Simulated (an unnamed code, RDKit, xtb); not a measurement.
**Isomers of C4H7GeNO, a sample narrowed down**

Which of a sample of isomers of C4H7GeNO is the most stable in the gas at 298.15 K, and what are its properties? The sample is small against all isomers, and the most stable one of this formula need not be in it.

Plan: many cheap relaxations first (GFN2-xTB), then density-functional screening, relaxation at PBE0-D3(BJ)/def2-SVP, vibrations (at GFN2-xTB) and a final energy. The numbers are computed, not measured.

## (1) Possible bonding patterns

Isomers were taken from a list of plausible structures; this is a sample, not all of them. That gives 14 candidates.

| label | SMILES | spin |
| --- | --- | --- |
| c054 | N#CC[C@@H]1C[O][GeH2]1 | singlet |
| c092 | [GeH3][O]c1ccc[nH]1 | singlet |
| c141 | O=[C]1NC=C[CH2][GeH2]1 | singlet |
| c160 | N#[C][Ge@@H]1[CH2]CO[CH2]1 | singlet |
| c169 | C=C(CC#N)[O][GeH3] | singlet |
| c175 | C#[C][GeH2][NH]C(C)=O | singlet |
| c214 | C#[C][GeH2][CH2]NC=O | singlet |
| c229 | C=[CH][GeH2][O]CC#N | singlet |
| c234 | [NH2][Ge@@H]1[CH2]C=C[C]1=O | singlet |
| c332 | [GeH3][O]c1cc[nH]c1 | singlet |
| c334 | C#C[CH2][Ge@H]([NH2])[CH]=O | singlet |
| c539 | N#C[C@@H]1CO[CH2][GeH2]1 | singlet |
| c685 | N#C[C@@H]1[GeH2][CH2][C@H]1O | singlet |
| c717 | [GeH3][NH]c1ccco1 | singlet |

Candidates are built by distance geometry, with a force field where one applies, in up to four conformers (letters a to d).

## (2) First filter: tight binding

All 27 starts are relaxed the same way. One of them, c141a (taken from a list of plausible isomers, embedded by distance geometry and UFF), in full:

start.xyz reads:

```xyz
14
c141a
C      2.194511     0.070856    -0.198326
C      1.620835     0.372758     2.284904
C      0.338075     0.101620     2.155439
C     -0.496456     0.099098     0.926403
Ge     0.505528    -0.703258    -0.536528
N      2.467045     0.567468     1.093356
O      3.076765     0.173087    -1.130776
H      3.458602     1.000478     1.303788
H      2.051318     0.421239     3.268753
H     -0.212124    -0.055679     3.096856
H     -0.666830     1.161442     0.602843
H     -1.447921    -0.416133     1.039917
H      0.604760    -2.255146    -0.354846
H     -0.017400    -0.285754    -1.937889
```

Started as:

```sh
xtb start.xyz --gfn 2 --opt
```

The program printed, cut to the lines that bear on the results:

```text
* xtb version 6.7.1
[...]
          :  # basis functions                  41          :
[...]
          :  # electrons                        38          :
[...]
          :  Hamiltonian                  GFN2-xTB          :
[...]
          :  net charge                          0          :
          :  unpaired electrons                  0          :
[...]
   *** convergence criteria satisfied after 13 iterations ***
[...]
   *** GEOMETRY OPTIMIZATION CONVERGED AFTER 21 ITERATIONS ***
[...]
   *** convergence criteria satisfied after 3 iterations ***
[...]
         ::                     SUMMARY                     ::
         :::::::::::::::::::::::::::::::::::::::::::::::::::::
         :: total energy             -21.013375346771 Eh    ::
         :: gradient norm              0.000586631199 Eh/a0 ::
         :: HOMO-LUMO gap              3.509880346367 eV    ::
         ::.................................................::
         :: SCC energy               -21.265717778991 Eh    ::
         :: -> isotropic ES            0.032909345150 Eh    ::
         :: -> anisotropic ES          0.002181874143 Eh    ::
         :: -> anisotropic XC          0.006577726336 Eh    ::
         :: -> dispersion             -0.010376580073 Eh    ::
         :: repulsion energy           0.252342432221 Eh    ::
         :: add. restraining           0.000000000000 Eh    ::
         :: total charge              -0.000000000000 e     ::
         :::::::::::::::::::::::::::::::::::::::::::::::::::::
[...]
        19        2.0000           -0.3784528             -10.2982 (HOMO)
        20                         -0.2494671              -6.7883 (LUMO)
[...]
     #   Z          covCN         q      C6AA      α(0)
     1   6          2.655     0.219    23.372     7.910
     2   6          2.823     0.008    27.823     8.643
     3   6          2.911    -0.057    29.418     8.894
     4   6          3.712    -0.096    22.469     6.774
     5  32          3.693     0.106   169.776    23.397
     6   7          2.705    -0.140    24.037     7.282
     7   8          0.863    -0.411    21.890     6.273
     8   1          0.860     0.180     1.215     1.727
     9   1          0.925     0.039     2.464     2.455
    10   1          0.925     0.037     2.487     2.466
    11   1          0.924     0.055     2.261     2.352
    12   1          0.924     0.050     2.321     2.383
    13   1          0.937     0.002     3.029     2.721
    14   1          0.938     0.008     2.919     2.671
[...]
     #   Z sym  total        # sym  WBO       # sym  WBO       # sym  WBO
 ---------------------------------------------------------------------------
     1   6      3.912 --     7      1.720     6      1.230     5      0.788
     2   6      3.961 --     3      1.829     6      1.095     9      0.964
     3   6      3.987 --     2      1.829     4      1.031    10      0.964
     4   6      3.992 --     3      1.031    12      0.956    11      0.938
                             5      0.890
     5  32      3.558 --     4      0.890    13      0.851    14      0.850
                             1      0.788
     6   7      3.525 --     1      1.230     2      1.095     8      0.931
                             7      0.167
     7   8      2.073 --     1      1.720     6      0.167
     8   1      0.968 --     6      0.931
     9   1      0.998 --     2      0.964
    10   1      0.998 --     3      0.964
[...]
molecular dipole:
                 x           y           z       tot (Debye)
 q only:       -0.944       0.052       0.949
   full:       -0.809       0.261       1.393       4.147
molecular quadrupole (traceless):
[...]
          | TOTAL ENERGY              -21.013375346771 Eh   |
          | GRADIENT NORM               0.000586631199 Eh/α |
          | HOMO-LUMO GAP               3.509880346367 eV   |
           -------------------------------------------------
[...]
```

## (3) What the search left

27 of the 27 relaxations converged; 3 ended on a minimum already found. 24 distinct structures remain, the lowest 22 here:

| label | start | SMILES after | spin | energy (kcal/mol) |
| --- | --- | --- | --- | --- |
| c092b | drawn | [GeH3][O]c1ccc[nH]1 | singlet | 0.0 |
| c092a | drawn | [GeH3][O]c1ccc[nH]1 | singlet | 1.4 |
| c332a | drawn | [GeH3][O]c1cc[nH]c1 | singlet | 2.9 |
| c717a | drawn | [GeH3][NH]c1ccco1 | singlet | 9.2 |
| c717b | drawn | [GeH3][NH]c1ccco1 | singlet | 12.6 |
| c141a | drawn | O=[C]1NC=C[CH2][GeH2]1 | singlet | 29.4 |
| c169b | drawn | C=C(CC#N)[O][GeH3] | singlet | 37.1 |
| c169a | drawn | C=C(CC#N)[O][GeH3] | singlet | 38.0 |
| c175b | drawn | C#[C][GeH2][NH]C(C)=O | singlet | 43.7 |
| c175a | drawn | C#[C][GeH2][NH]C(C)=O | singlet | 44.7 |
| c054a | drawn | N#CC[C@@H]1C[O][GeH2]1 | singlet | 45.0 |
| c054b | drawn | N#CC[C@@H]1C[O][GeH2]1 | singlet | 45.1 |
| c234a | drawn | [NH2][Ge@@H]1[CH2]C=C[C]1=O | singlet | 47.0 |
| c539a | drawn | N#C[C@@H]1CO[CH2][GeH2]1 | singlet | 48.8 |
| c160a | drawn | N#[C][Ge@@H]1[CH2]CO[CH2]1 | singlet | 57.1 |
| c685a | drawn | N#C[C@@H]1[GeH2][CH2][C@H]1O | singlet | 60.4 |
| c229b | drawn | C=[CH][GeH2][O]CC#N | singlet | 60.8 |
| c229d | drawn | C=[CH][GeH2][O]CC#N | singlet | 61.1 |
| c229a | drawn | C=[CH][GeH2][O]CC#N | singlet | 61.3 |
| c214a | drawn | C#[C][GeH2][CH2]NC=O | singlet | 63.1 |
| c214b | drawn | C#[C][GeH2][CH2]NC=O | singlet | 71.3 |
| c334b | drawn | C#C[CH2][Ge@H]([NH2])[CH]=O | singlet | 87.0 |

## (4) Single points on the low minima

A choice of the minima (the low ones first, few conformers of a pattern, up to a cap) and the lowest that fell apart get a single point at r2SCAN-D4/def2-SVP on the tight-binding geometry, and one at HF/STO-3G for comparison. The lowest singlets are also tried as triplets at the same geometry (label ending in t). The first, c092b:

input.yaml reads:

```yaml
basis:
  gaussian: {orbitals: def2-SVP}
crystal:
  periodic: [false, false, false]
  atoms:
    - {symbol: C, position_ang: [0.612925, 0.760124, -0.141760]}
    - {symbol: C, position_ang: [0.556030, 0.148843, 1.080269]}
    - {symbol: C, position_ang: [1.243368, -1.079935, 0.954769]}
    - {symbol: C, position_ang: [1.689822, -1.169974, -0.330696]}
    - {symbol: Ge, position_ang: [-0.784456, 3.081971, 0.382784]}
    - {symbol: "N", position_ang: [1.300589, -0.040203, -0.996393]}
    - {symbol: O, position_ang: [0.129718, 1.941033, -0.595483]}
    - {symbol: H, position_ang: [0.065968, 3.536570, 1.531876]}
    - {symbol: H, position_ang: [-2.038369, 2.418232, 0.870075]}
    - {symbol: H, position_ang: [-1.019955, 4.137131, -0.639781]}
    - {symbol: H, position_ang: [0.075744, 0.544111, 1.956860]}
    - {symbol: H, position_ang: [1.384563, -1.804922, 1.731422]}
    - {symbol: H, position_ang: [2.249180, -1.939619, -0.823205]}
    - {symbol: H, position_ang: [1.482567, 0.180516, -1.960741]}
hamiltonian: {xc: r2scan, dispersion: d4}
scf: {lower_state_search: "off"}
```

Started as:

```sh
dft run input.yaml --threads 4 --pin off --max-ram 7830MiB --events-out events.jsonl --progress --plain --runs-dir runs
```

The program printed, cut to the lines that bear on the results:

```text
Warning: RAYON_NUM_THREADS=4 ignored (pool sized by the plan → 4); use --threads N
Functional definition: r2SCAN
  name "r2SCAN"
[...]
1704 factors; their error is unknown
[...]
mean field -64299.61824328 eV, -2362.9673865940 hartree, gradient 5.5e-6 eV, S^2 0.000000; 0 other end points of the search recorded, 0 dependent functions left out
reference -64299.61825518 eV, -2362.9673870311 hartree; 39, 39 occupied and 112, 112 virtual orbitals, 1704 factors
Total energy: -64299.71150770 eV, -2362.9708139982 hartree
Checks for a lower state left out: stability, starts, cluster_reference, orbital_swaps, neighbouring_geometries, increment
```

Wall time 1.7 s (4 threads of Arm Neoverse V2, shared host); peak memory 0.18 GiB.

Relative energies in kcal/mol, each column from its lowest structure that stays in one piece:

| label | SMILES | spin | GFN2-xTB | HF/STO-3G | r2SCAN-D4/def2-SVP |
| --- | --- | --- | --- | --- | --- |
| c092b | [GeH3][O]c1ccc[nH]1 | singlet | 0.0 | 4.0 | 0.0 |
| c141a | O=[C]1NC=C[CH2][GeH2]1 | singlet | 29.4 | 10.5 | 0.5 |
| c332a | [GeH3][O]c1cc[nH]c1 | singlet | 2.9 | 10.0 | 3.9 |
| c092a | [GeH3][O]c1ccc[nH]1 | singlet | 1.4 | 9.2 | 4.3 |
| c717b | [GeH3][NH]c1ccco1 | singlet | 12.6 | 0.0 | 11.0 |
| c717a | [GeH3][NH]c1ccco1 | singlet | 9.2 | 0.4 | 11.3 |
| c141at | O=[C]1NC=C[CH2][GeH2]1 | triplet | – | – | 81.2 |
| c092bt | [GeH3][O]c1ccc[nH]1 | triplet | – | – | 99.5 |
| c332at | [GeH3][O]c1cc[nH]c1 | triplet | – | – | 100.2 |

## (5) Third filter: density-functional geometries

4 candidates are relaxed at PBE0-D3(BJ)/def2-SVP (chosen among the lowest in one piece, one conformer a pattern). The first, c092b:

Edit input.yaml of step 4 so:

```diff
@@ -1,3 +1 @@
-basis:
-  gaussian: {orbitals: def2-SVP}
 crystal:
@@ -10,3 +8,3 @@
     - {symbol: Ge, position_ang: [-0.784456, 3.081971, 0.382784]}
-    - {symbol: "N", position_ang: [1.300589, -0.040203, -0.996393]}
+    - {symbol: N, position_ang: [1.300589, -0.040203, -0.996393]}
     - {symbol: O, position_ang: [0.129718, 1.941033, -0.595483]}
@@ -19,3 +17,6 @@
     - {symbol: H, position_ang: [1.482567, 0.180516, -1.960741]}
-hamiltonian: {xc: r2scan, dispersion: d4}
+basis:
+  gaussian: {orbitals: def2-SVP}
+hamiltonian: {xc: {name: PBE0}, dispersion: d3bj}
 scf: {lower_state_search: "off"}
+relax: {f_tol: 0.006}
```

Started as:

```sh
dft run input.yaml --threads 4 --pin off --max-ram 7830MiB --events-out events.jsonl --progress --plain --runs-dir runs
```

The program printed, cut to the lines that bear on the results:

```text
Warning: RAYON_NUM_THREADS=4 ignored (pool sized by the plan → 4); use --threads N
[...]
Functional definition: PBE0
  name "PBE0"
[...]
1700 factors; integrals over basis functions are off by at most 2.9e-4 eV
[...]
mean field -64288.20421603 eV, -2362.5479288290 hartree, gradient 6.2e-6 eV, S^2 0.000000; 0 other end points of the search recorded, 0 dependent functions left out
[...]
reference -64288.20424749 eV, -2362.5479299853 hartree; 39, 39 occupied and 112, 112 virtual orbitals, 1700 factors
relax step   1: F+E_penalty+E_count = -64288.50139263 eV  Δ(F+E_penalty+E_count) = +0.000e0 eV  max|allowed force component| = 1.308e0 eV/Å  Δτ_max = 0.0000 Å  (17 SCF iters, accepted)
[...]
relax step   3: F+E_penalty+E_count = -64288.61464653 eV  Δ(F+E_penalty+E_count) = -1.081e-2 eV  max|allowed force component| = 1.540e-1 eV/Å  Δτ_max = 0.0233 Å  (22 SCF iters, accepted)
[...]
Atom 5 at     1.307963    -0.050461    -1.003010 Å, force     0.000893     0.000511    -0.003300 eV/Å
Atom 6 at     0.154490     1.932835    -0.662839 Å, force     0.000330    -0.001140     0.000733 eV/Å
Atom 7 at     0.120600     3.502420     1.546260 Å, force    -0.000067     0.000108     0.000033 eV/Å
Atom 8 at    -2.041858     2.355052     0.867460 Å, force    -0.000001     0.000157     0.000117 eV/Å
Atom 9 at    -1.087735     4.227996    -0.583770 Å, force     0.000117    -0.000064    -0.000224 eV/Å
Atom 10 at     0.054539     0.578301     1.960532 Å, force     0.000010    -0.000337     0.000365 eV/Å
Atom 11 at     1.374322    -1.801530     1.758707 Å, force    -0.000089     0.000610    -0.000404 eV/Å
Atom 12 at     2.262856    -1.969058    -0.814062 Å, force     0.000286    -0.000206    -0.000522 eV/Å
Atom 13 at     1.494382     0.166634    -1.971610 Å, force    -0.000147    -0.000019     0.000562 eV/Å
Dipole moment:    -0.102112     0.285068    -0.160046 e Å
Checks for a lower state left out: stability, starts, cluster_reference, orbital_swaps, neighbouring_geometries, increment
```

Run time: 20 s. Hardware: 4 threads of Arm Neoverse V2, shared host; peak memory 0.41 GiB.

Energy change by step (eV): 0.0000, -0.1024, -0.1133, -0.1152, -0.1159, -0.1161, -0.1161, -0.1162, -0.1162.

After the run. Bond lengths: C1–C2 1.382 Å, C2–C3 1.428 Å, C3–C4 1.374 Å, C1–N6 1.362 Å, C4–N6 1.376 Å, C1–O7 1.341 Å, Ge5–O7 1.802 Å, Ge5–H8 1.537 Å, Ge5–H9 1.537 Å, Ge5–H10 1.530 Å, C2–H11 1.088 Å, C3–H12 1.088 Å, C4–H13 1.087 Å, N6–H14 1.010 Å. Some angles: C1–C2–C3 106.5°, C2–C1–N6 108.4°, C2–C1–O7 133.4°, N6–C1–O7 118.2°, C2–C3–C4 107.8°, C3–C4–N6 107.5°, C1–N6–C4 109.8°, C1–O7–Ge5 120.9°, C1–C2–H11 126.5°, C3–C2–H11 127.0°.

## (6) The relaxed candidates

| label | spin | r2SCAN-D4/def2-SVP (kcal/mol) | PBE0-D3(BJ)/def2-SVP, relaxed (kcal/mol) | time |
| --- | --- | --- | --- | --- |
| c092b | singlet | 0.0 | 0.0 | 20 s |
| c141a | singlet | 0.5 | 1.4 | 16 s |
| c332a | singlet | 3.9 | 3.9 | 16 s |
| c717b | singlet | 11.0 | 11.5 | 20 s |

c092b: Bond lengths: C1–C2 1.382 Å, C2–C3 1.428 Å, C3–C4 1.374 Å, C1–N6 1.362 Å, C4–N6 1.376 Å, C1–O7 1.341 Å, Ge5–O7 1.802 Å, Ge5–H8 1.537 Å, Ge5–H9 1.537 Å, Ge5–H10 1.530 Å, C2–H11 1.088 Å, C3–H12 1.088 Å, C4–H13 1.087 Å, N6–H14 1.010 Å. Some angles: C1–C2–C3 106.5°, C2–C1–N6 108.4°, C2–C1–O7 133.4°, N6–C1–O7 118.2°, C2–C3–C4 107.8°, C3–C4–N6 107.5°, C1–N6–C4 109.8°, C1–O7–Ge5 120.9°, C1–C2–H11 126.5°, C3–C2–H11 127.0°.

c141a: Bond lengths: C2–C3 1.343 Å, C3–C4 1.499 Å, C1–Ge5 1.991 Å, C4–Ge5 1.963 Å, C1–N6 1.373 Å, C2–N6 1.396 Å, C1–O7 1.212 Å, N6–H8 1.017 Å, C2–H9 1.093 Å, C3–H10 1.094 Å, C4–H11 1.105 Å, C4–H12 1.102 Å, Ge5–H13 1.538 Å, Ge5–H14 1.535 Å. Some angles: C2–C3–C4 128.0°, C3–C2–N6 129.0°, C3–C4–Ge5 111.6°, C1–Ge5–C4 104.3°, Ge5–C1–N6 115.0°, Ge5–C1–O7 123.5°, N6–C1–O7 121.5°, C1–N6–C2 128.6°, C2–C3–H10 115.0°, C4–C3–H10 116.9°.

c332a: Bond lengths: C1–C2 1.426 Å, C2–C3 1.382 Å, C1–C4 1.383 Å, C3–N6 1.359 Å, C4–N6 1.372 Å, C1–O7 1.351 Å, Ge5–O7 1.791 Å, Ge5–H8 1.540 Å, Ge5–H9 1.531 Å, Ge5–H10 1.540 Å, C2–H11 1.089 Å, C3–H12 1.087 Å, N6–H13 1.009 Å, C4–H14 1.086 Å. Some angles: C1–C2–C3 106.8°, C2–C1–C4 107.6°, C2–C1–O7 128.7°, C4–C1–O7 123.7°, C2–C3–N6 108.0°, C1–C4–N6 107.2°, C3–N6–C4 110.4°, C1–O7–Ge5 122.6°, C1–C2–H11 127.5°, C3–C2–H11 125.7°.

c717b: Bond lengths: C1–C2 1.373 Å, C2–C3 1.434 Å, C3–C4 1.358 Å, C1–N6 1.368 Å, Ge5–N6 1.841 Å, C1–O7 1.345 Å, C4–O7 1.367 Å, Ge5–H8 1.534 Å, Ge5–H9 1.539 Å, Ge5–H10 1.539 Å, N6–H11 1.012 Å, C2–H12 1.087 Å, C3–H13 1.088 Å, C4–H14 1.085 Å. Some angles: C1–C2–C3 105.4°, C2–C1–N6 133.2°, C2–C1–O7 110.5°, N6–C1–O7 116.3°, C2–C3–C4 106.8°, C3–C4–O7 109.7°, C1–N6–Ge5 124.5°, C1–O7–C4 107.7°, C1–C2–H12 127.0°, C3–C2–H12 127.7°.

## (7) Vibrations and thermal terms

The lowest few in one piece go on as finalists. In this search the thermal terms come from GFN2-xTB at its own nearest minimum. The first, c092b:

start.xyz reads:

```xyz
14
c092b
C      0.613522     0.773362    -0.169252
C      0.542575     0.175284     1.075107
C      1.234037    -1.069370     0.965968
C      1.694983    -1.182955    -0.323450
Ge    -0.776982     3.075367     0.373955
N      1.307963    -0.050461    -1.003010
O      0.154490     1.932835    -0.662839
H      0.120600     3.502420     1.546260
H     -2.041858     2.355052     0.867460
H     -1.087735     4.227996    -0.583770
H      0.054539     0.578301     1.960532
H      1.374322    -1.801530     1.758707
H      2.262856    -1.969058    -0.814062
H      1.494382     0.166634    -1.971610
```

Started as:

```sh
xtb start.xyz --gfn 2 --ohess tight
```

The program printed, cut to the lines that bear on the results:

```text
* xtb version 6.7.1
[...]
          :  # basis functions                  41          :
[...]
          :  # electrons                        38          :
[...]
          :  Hamiltonian                  GFN2-xTB          :
[...]
          :  net charge                          0          :
          :  unpaired electrons                  0          :
[...]
   *** convergence criteria satisfied after 12 iterations ***
[...]
   *** GEOMETRY OPTIMIZATION CONVERGED AFTER 9 ITERATIONS ***
[...]
   *** convergence criteria satisfied after 3 iterations ***
[...]
         ::                     SUMMARY                     ::
         :::::::::::::::::::::::::::::::::::::::::::::::::::::
         :: total energy             -21.060220042445 Eh    ::
         :: gradient norm              0.000192493623 Eh/a0 ::
         :: HOMO-LUMO gap              4.805624492247 eV    ::
         ::.................................................::
         :: SCC energy               -21.323066312201 Eh    ::
         :: -> isotropic ES            0.019209615667 Eh    ::
         :: -> anisotropic ES          0.002420621814 Eh    ::
         :: -> anisotropic XC          0.007207839720 Eh    ::
         :: -> dispersion             -0.010147660947 Eh    ::
         :: repulsion energy           0.262846269757 Eh    ::
         :: add. restraining           0.000000000000 Eh    ::
         :: total charge              -0.000000000000 e     ::
         :::::::::::::::::::::::::::::::::::::::::::::::::::::
[...]
        19        2.0000           -0.3523145              -9.5870 (HOMO)
        20                         -0.1757110              -4.7813 (LUMO)
[...]
molecular dipole:
                 x           y           z       tot (Debye)
 q only:       -0.110       0.274      -0.116
   full:        0.007       0.207      -0.377       1.094
molecular quadrupole (traceless):
[...]
          | TOTAL ENERGY              -21.060220042446 Eh   |
          | TOTAL ENTHALPY            -20.955291165434 Eh   |
          | TOTAL FREE ENERGY         -20.997221110410 Eh   |
          | GRADIENT NORM               0.000192576788 Eh/α |
[...]
```

## (8) Thermal terms of the finalists

As xtb prints them, at 298.15 K, with its own treatment of low modes:

| label | SMILES | spin | lowest mode (cm⁻¹) | zero-point (kcal/mol) | G − E (kcal/mol) |
| --- | --- | --- | --- | --- | --- |
| c092b | [GeH3][O]c1ccc[nH]1 | singlet | 53 | 60.3 | 39.5 |
| c141a | O=[C]1NC=C[CH2][GeH2]1 | singlet | 35 | 61.7 | 41.1 |
| c332a | [GeH3][O]c1cc[nH]c1 | singlet | 53 | 60.3 | 39.4 |
| c717b | [GeH3][NH]c1ccco1 | singlet | 34 | 59.9 | 38.9 |

## (9) The final energy

Each finalist gets a single point at CCSD(T)/def2-SVP + MP2/def2-TZVPP - MP2/def2-SVP.

c092b, CCSD(T)/def2-SVP:

input.yaml reads:

```yaml
basis:
  gaussian:
    orbitals: def2-SVP
crystal:
  periodic: [false, false, false]
  atoms:
    - {symbol: C, position_ang: [0.613522, 0.773362, -0.169252]}
    - {symbol: C, position_ang: [0.542575, 0.175284, 1.075107]}
    - {symbol: C, position_ang: [1.234037, -1.069370, 0.965968]}
    - {symbol: C, position_ang: [1.694983, -1.182955, -0.323450]}
    - {symbol: Ge, position_ang: [-0.776982, 3.075367, 0.373955]}
    - {symbol: N, position_ang: [1.307963, -0.050461, -1.003010]}
    - {symbol: O, position_ang: [0.154490, 1.932835, -0.662839]}
    - {symbol: H, position_ang: [0.120600, 3.502420, 1.546260]}
    - {symbol: H, position_ang: [-2.041858, 2.355052, 0.867460]}
    - {symbol: H, position_ang: [-1.087735, 4.227996, -0.583770]}
    - {symbol: H, position_ang: [0.054539, 0.578301, 1.960532]}
    - {symbol: H, position_ang: [1.374322, -1.801530, 1.758707]}
    - {symbol: H, position_ang: [2.262856, -1.969058, -0.814062]}
    - {symbol: H, position_ang: [1.494382, 0.166634, -1.971610]}
correlation:
  method: ccsd_t
  frozen_orbitals: {"N": 1, C: 1, O: 1, Ge: 9, H: 0}
```

Started as:

```sh
dft run input.yaml --threads 4 --pin off --max-ram 7830MiB --events-out events.jsonl --progress --plain --runs-dir runs
```

The program printed, cut to the lines that bear on the results:

```text
Warning: RAYON_NUM_THREADS=4 ignored (pool sized by the plan → 4); use --threads N
Functional definition: HF
  name "HF"
[...]
1533 factors; integrals over basis functions are off by at most 1.3e-3 eV
[...]
mean field -64211.76688963 eV, -2359.7389088951 hartree, gradient 4.2e-6 eV, S^2 0.000000; 0 other end points of the search recorded, 0 dependent functions left out
15 core orbitals not correlated: weight in the atoms' cores, before any rotation towards them, 1.000 or more for the frozen orbitals, at most 0.000 for the correlated occupied ones
reference -64211.76688963 eV, -2359.7389088951 hartree; 24, 24 occupied and 112, 112 virtual orbitals, 1533 factors
second order -30.02130326 eV of doubles, -0.00000000 eV of singles
cycle   1  -29.96019999 eV  change    6.1e-2 eV  update   1.3e-1
[...]
cycle   9  -31.00912850 eV  change   -3.8e-5 eV  update   4.0e-5
perturbative correction -1.12560383 eV, -0.0413651780 hartree
Total energy: -64243.90162196 eV, -2360.9198385266 hartree
```

Wall time 34 s (4 threads of Arm Neoverse V2, shared host); peak memory 1.4 GiB.

[end of part 1 of 2]
